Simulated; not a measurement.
# The pair CHN···H₅NSi: a pair, distance and turn, part 2 of 2

Aim: map the energy of the pair CHN···H₅NSi over two coordinates, and find its wells, ridges and stiffness.

RKS B3LYP-D4/def2-SVPD. Earlier steps stand in the parts before.

## (6) Grid point (4.719 Å, 36°)

input.yaml

```yaml
crystal:
  periodic: [false, false, false]
  atoms:
    - { symbol: C, position_ang: [0.412433, 0.042857, -3.47888] }
    - { symbol: "N", position_ang: [0.094279, -0.989132, -3.075906] }
    - { symbol: H, position_ang: [0.710867, 1.008975, -3.850072] }
    - { symbol: Si, position_ang: [0.028248, 0.64008, 1.352442] }
    - { symbol: "N", position_ang: [-0.270968, -1.055193, 1.125617] }
    - { symbol: H, position_ang: [0.097898, 0.884281, 2.82161] }
    - { symbol: H, position_ang: [1.323634, 1.018029, 0.71829] }
    - { symbol: H, position_ang: [-1.011955, 1.558939, 0.786449] }
    - { symbol: H, position_ang: [-0.336671, -1.426258, 0.184795] }
    - { symbol: H, position_ang: [-0.82105, -1.580973, 1.791598] }
basis:
  gaussian: { orbitals: def2-SVPD }
hamiltonian:
  xc: { name: B3LYP }
  dispersion: d4
output:
  forces: true
```

The run is started by

```bash
> dft run input.yaml --threads 1 --pin off --max-ram 2560MiB --backend cpu --events-out ev --progress --plain --runs-dir out
```

Standard output:

```text
Warning: RAYON_NUM_THREADS=1 ignored (pool sized by the plan → 1); use --threads N
Engine: dft, x86_64-unknown-linux-gnu
Functional definition: B3LYP
  parameter a0 = 0.2
  parameter ax = 0.72
  parameter ac = 0.81
  exchange = (1 - a0 - ax)*slater_x + ax*b88_x + a0*exact_x
  correlation = (1 - ac)*vwn_rpa_c + ac*lyp_c
1140 factors; their error is unknown
mean field evaluation 1: about -11978.7728 eV, gradient 6.4e1 eV
mean field evaluation 2: about -11961.0620 eV, gradient 1.1e2 eV
mean field evaluation 4: about -11986.9515 eV, gradient 1.1e1 eV
mean field evaluation 8: about -11987.1805 eV, gradient 2.3e-1 eV
mean field evaluation 16: about -11987.2205 eV, gradient 3.3e-5 eV
mean field -11987.22047577 eV, -440.5222272548 hartree, gradient 3.3e-5 eV, S^2 0.000000; 0 other end points of the search recorded, 0 dependent functions left out
the calculation of the forces begins
reference -11987.22077949 eV, -440.5222384163 hartree; 20, 20 occupied and 112, 112 virtual orbitals, 1140 factors
Total energy: -11987.40582811 eV, -440.5290388274 hartree
Atom 0 at     0.412433     0.042857    -3.478880 Å, force     0.051088     0.155725    -0.043414 eV/Å
Atom 1 at     0.094279    -0.989132    -3.075906 Å, force    -0.062069    -0.157713     0.123841 eV/Å
Atom 2 at     0.710867     1.008975    -3.850072 Å, force     0.003010     0.007728    -0.010250 eV/Å
Atom 3 at     0.028248     0.640080     1.352442 Å, force     0.001924     0.128540     0.135840 eV/Å
Atom 4 at    -0.270968    -1.055193     1.125617 Å, force     0.055953     0.096271    -0.135968 eV/Å
Atom 5 at     0.097898     0.884281     2.821610 Å, force     0.002422    -0.008044    -0.020595 eV/Å
Atom 6 at     1.323634     1.018029     0.718290 Å, force    -0.000324    -0.027492    -0.030717 eV/Å
Atom 7 at    -1.011955     1.558939     0.786449 Å, force     0.000621    -0.021144    -0.009383 eV/Å
Atom 8 at    -0.336671    -1.426258     0.184795 Å, force    -0.024342    -0.141107     0.036007 eV/Å
Atom 9 at    -0.821050    -1.580973     1.791598 Å, force    -0.028283    -0.032763    -0.045361 eV/Å
Dipole moment:     0.018361     0.366156    -0.325590 e Å
```

Wall time 3.7 s (1 thread of Intel Xeon Platinum 8488C (Sapphire Rapids), shared host); peak memory 0.26 GiB.

Energy on the map's scale: −1.7 kcal/mol.

## (7) Point (3.548 Å, 0°)

input.yaml: that of step 6 with these lines changed.

```diff
@@ -3,5 +3,5 @@
   atoms:
-    - { symbol: C, position_ang: [0.412433, 0.042857, -3.47888] }
-    - { symbol: "N", position_ang: [0.094279, -0.989132, -3.075906] }
-    - { symbol: H, position_ang: [0.710867, 1.008975, -3.850072] }
+    - { symbol: C, position_ang: [0.334938, 0.003901, -2.934063] }
+    - { symbol: "N", position_ang: [0.077894, -0.58485, -1.97703] }
+    - { symbol: H, position_ang: [0.577267, 0.558365, -3.825172] }
     - { symbol: Si, position_ang: [0.028248, 0.64008, 1.352442] }
```

The run is started by

```bash
> dft run input.yaml --threads 1 --pin off --max-ram 2560MiB --backend cpu --events-out ev --progress --plain --runs-dir out
```

Standard output:

```text
Warning: RAYON_NUM_THREADS=1 ignored (pool sized by the plan → 1); use --threads N
[... 7 set-up lines as earlier in the session ...]
1140 factors; their error is unknown
mean field evaluation 1: about -11978.9145 eV, gradient 6.3e1 eV
mean field evaluation 2: about -11960.9760 eV, gradient 1.1e2 eV
mean field evaluation 4: about -11986.9901 eV, gradient 1.1e1 eV
mean field evaluation 8: about -11987.2368 eV, gradient 2.4e-1 eV
mean field evaluation 16: about -11987.2769 eV, gradient 3.4e-5 eV
mean field -11987.27690865 eV, -440.5243011249 hartree, gradient 3.4e-5 eV, S^2 0.000000; 0 other end points of the search recorded, 0 dependent functions left out
the calculation of the forces begins
reference -11987.27719178 eV, -440.5243115297 hartree; 20, 20 occupied and 112, 112 virtual orbitals, 1140 factors
Total energy: -11987.50578163 eV, -440.5327120515 hartree
Atom 0 at     0.334938     0.003901    -2.934063 Å, force    -0.000279    -0.000431     0.001210 eV/Å
Atom 1 at     0.077894    -0.584850    -1.977030 Å, force     0.001061     0.000634    -0.009019 eV/Å
Atom 2 at     0.577267     0.558365    -3.825172 Å, force     0.000255     0.000682    -0.001014 eV/Å
Atom 3 at     0.028248     0.640080     1.352442 Å, force    -0.000003    -0.002617    -0.001267 eV/Å
Atom 4 at    -0.270968    -1.055193     1.125617 Å, force    -0.001887    -0.002650     0.005943 eV/Å
Atom 5 at     0.097898     0.884281     2.821610 Å, force    -0.000068     0.000258     0.000107 eV/Å
Atom 6 at     1.323634     1.018029     0.718290 Å, force    -0.000122     0.000556     0.000755 eV/Å
Atom 7 at    -1.011955     1.558939     0.786449 Å, force     0.000058     0.000615     0.000018 eV/Å
Atom 8 at    -0.336671    -1.426258     0.184795 Å, force     0.000217     0.002546     0.002101 eV/Å
Atom 9 at    -0.821050    -1.580973     1.791598 Å, force     0.000767     0.000405     0.001165 eV/Å
Dipole moment:    -0.006529     0.120410    -0.715664 e Å
```

Wall time 3.6 s (1 thread of Intel Xeon Platinum 8488C (Sapphire Rapids), shared host); peak memory 0.26 GiB.

Energy on the map's scale: −4.0 kcal/mol.

## (8) Grid point (4.457 Å, 36°)

input.yaml: that of step 7 with these lines changed.

```diff
@@ -3,5 +3,5 @@
   atoms:
-    - { symbol: C, position_ang: [0.334938, 0.003901, -2.934063] }
-    - { symbol: "N", position_ang: [0.077894, -0.58485, -1.97703] }
-    - { symbol: H, position_ang: [0.577267, 0.558365, -3.825172] }
+    - { symbol: C, position_ang: [0.408767, 0.133311, -3.233017] }
+    - { symbol: "N", position_ang: [0.090613, -0.898678, -2.830043] }
+    - { symbol: H, position_ang: [0.707201, 1.099429, -3.604209] }
     - { symbol: Si, position_ang: [0.028248, 0.64008, 1.352442] }
```

The run is started by

```bash
> dft run input.yaml --threads 1 --pin off --max-ram 2560MiB --backend cpu --events-out ev --progress --plain --runs-dir out
```

Standard output:

```text
Warning: RAYON_NUM_THREADS=1 ignored (pool sized by the plan → 1); use --threads N
[... 7 set-up lines as earlier in the session ...]
1140 factors; their error is unknown
mean field evaluation 1: about -11978.7964 eV, gradient 6.4e1 eV
mean field evaluation 2: about -11961.0515 eV, gradient 1.1e2 eV
mean field evaluation 4: about -11986.9604 eV, gradient 1.1e1 eV
mean field evaluation 8: about -11987.1917 eV, gradient 2.3e-1 eV
mean field evaluation 16: about -11987.2317 eV, gradient 3.3e-5 eV
mean field -11987.23166335 eV, -440.5226383905 hartree, gradient 3.3e-5 eV, S^2 0.000000; 0 other end points of the search recorded, 0 dependent functions left out
the calculation of the forces begins
reference -11987.23195945 eV, -440.5226492720 hartree; 20, 20 occupied and 112, 112 virtual orbitals, 1140 factors
Total energy: -11987.42599187 eV, -440.5297798321 hartree
Atom 0 at     0.408767     0.133311    -3.233017 Å, force     0.049379     0.149120    -0.039792 eV/Å
Atom 1 at     0.090613    -0.898678    -2.830043 Å, force    -0.062990    -0.152422     0.138877 eV/Å
Atom 2 at     0.707201     1.099429    -3.604209 Å, force     0.003439     0.008836    -0.010406 eV/Å
Atom 3 at     0.028248     0.640080     1.352442 Å, force    -0.003395     0.100344     0.125703 eV/Å
Atom 4 at    -0.270968    -1.055193     1.125617 Å, force     0.054297     0.102100    -0.128083 eV/Å
Atom 5 at     0.097898     0.884281     2.821610 Å, force     0.003090    -0.004780    -0.019582 eV/Å
Atom 6 at     1.323634     1.018029     0.718290 Å, force     0.000948    -0.023302    -0.031703 eV/Å
Atom 7 at    -1.011955     1.558939     0.786449 Å, force     0.001351    -0.016689    -0.011014 eV/Å
Atom 8 at    -0.336671    -1.426258     0.184795 Å, force    -0.020285    -0.134319     0.018572 eV/Å
Atom 9 at    -0.821050    -1.580973     1.791598 Å, force    -0.025833    -0.028889    -0.042572 eV/Å
Dipole moment:     0.018888     0.364798    -0.332748 e Å
```

Wall time 3.8 s (1 thread of Intel Xeon Platinum 8488C (Sapphire Rapids), shared host); peak memory 0.26 GiB.

That is −2.2 kcal/mol from the zero.

## (9) All points together

106 points were computed, and 4 have no value (skipped by design, atoms too close, or no result). Energies in kcal/mol, from the two partners far apart, frozen as in the relaxed pair, each in its own basis (no counterpoise correction):

```tsv
turn of C1, N2, H3 about its own atom N2 (°) ↓, distance Si4···N2 (Å) →	2.994	3.073	3.204	3.364	3.548	3.751	3.972	4.207	4.457	4.719	4.994
144	375	331	268	205	147	101	67	42	24	12	6
108	185	152	108	70	42	22	11	4	1	0	−1
72	15	11	6	2	−1	−2	−3	−3	−2	−2	−1
36	0	−1	−3	−4	−4	−4	−3	−3	−2	−2	−1
0	0	−2	−3	−4	−4	−4	−3	−3	−2	−2	−1
−36	0	−1	−2	−3	−4	−4	−3	−3	−2	−2	−1
−72	1	0	−1	−2	−3	−3	−2	−2	−2	−1	−1
−108	7	5	2	0	−1	−2	−2	−2	−1	−1	−1
−144	53	41	26	15	7	3	1	0	0	0	0
−180	–	–	–	–	246	115	52	23	10	4	2
```

On the same grid, largest force on an atom (eV/Å):

| turn of C1, N2, H3 about its own atom N2 (°) ↓, distance Si4···N2 (Å) → | 2.994 | 3.073 | 3.204 | 3.364 | 3.548 | 3.751 | 3.972 | 4.207 | 4.457 | 4.719 | 4.994 |
| --- | --- | --- | --- | --- | --- | --- | --- | --- | --- | --- | --- |
| 144 | 22.9 | 22.2 | 19.8 | 15.7 | 10.9 | 6.7 | 4.8 | 4.1 | 2.9 | 1.8 | 1.0 |
| 108 | 17.7 | 14.1 | 9.8 | 6.5 | 4.2 | 2.7 | 1.7 | 1.1 | 0.8 | 0.6 | 0.5 |
| 72 | 1.5 | 1.3 | 1.0 | 0.7 | 0.5 | 0.4 | 0.3 | 0.3 | 0.2 | 0.2 | 0.2 |
| 36 | 0.8 | 0.6 | 0.3 | 0.2 | 0.1 | 0.2 | 0.2 | 0.2 | 0.2 | 0.2 | 0.2 |
| 0 | 0.8 | 0.6 | 0.4 | 0.2 | 0.0 | 0.1 | 0.1 | 0.2 | 0.2 | 0.2 | 0.2 |
| −36 | 0.8 | 0.6 | 0.3 | 0.1 | 0.1 | 0.1 | 0.1 | 0.2 | 0.2 | 0.2 | 0.2 |
| −72 | 0.6 | 0.4 | 0.3 | 0.2 | 0.2 | 0.2 | 0.2 | 0.2 | 0.2 | 0.2 | 0.3 |
| −108 | 1.0 | 0.8 | 0.6 | 0.4 | 0.3 | 0.3 | 0.3 | 0.3 | 0.3 | 0.3 | 0.3 |
| −144 | 5.0 | 3.9 | 2.6 | 1.7 | 1.0 | 0.6 | 0.4 | 0.4 | 0.4 | 0.4 | 0.4 |
| −180 | – | – | – | – | 34.5 | 15.1 | 6.5 | 3.0 | 1.4 | 0.7 | 0.5 |

## (10) Summary of results

What follows sums up all 2 parts.

```
                                            quantity                                                                      value
                                        lowest point                                               (3.548 Å, 0°), −4.0 kcal/mol
highest computed point (blank points may lie higher)                             (2.994 Å, 144°), 379 kcal/mol above the lowest
                     largest force on an atom (eV/Å)  0.0 at (3.548 Å, 0°) to 34.5 at (3.548 Å, −180°); 0.0 at the lowest point
                             time for the whole task                                           8.5 min on 1 thread, shared host
```

The lowest computed point is at (3.548 Å, 0°), −4.0 kcal/mol from the two partners far apart, frozen as in the relaxed pair, each in its own basis (no counterpoise correction). The grid is coarse, so the lowest point of the scanned range may lie between grid points; coordinates that were held can hide deeper minima. The highest computed point, (2.994 Å, 144°), lies 379 kcal/mol above the lowest. Between some neighbouring points the energy changes steeply, from close contacts of the rigid frames or a change of state; the map doesn't tell which. No counterpoise correction was made, so wells between separate parts tend to come out somewhat too deep.
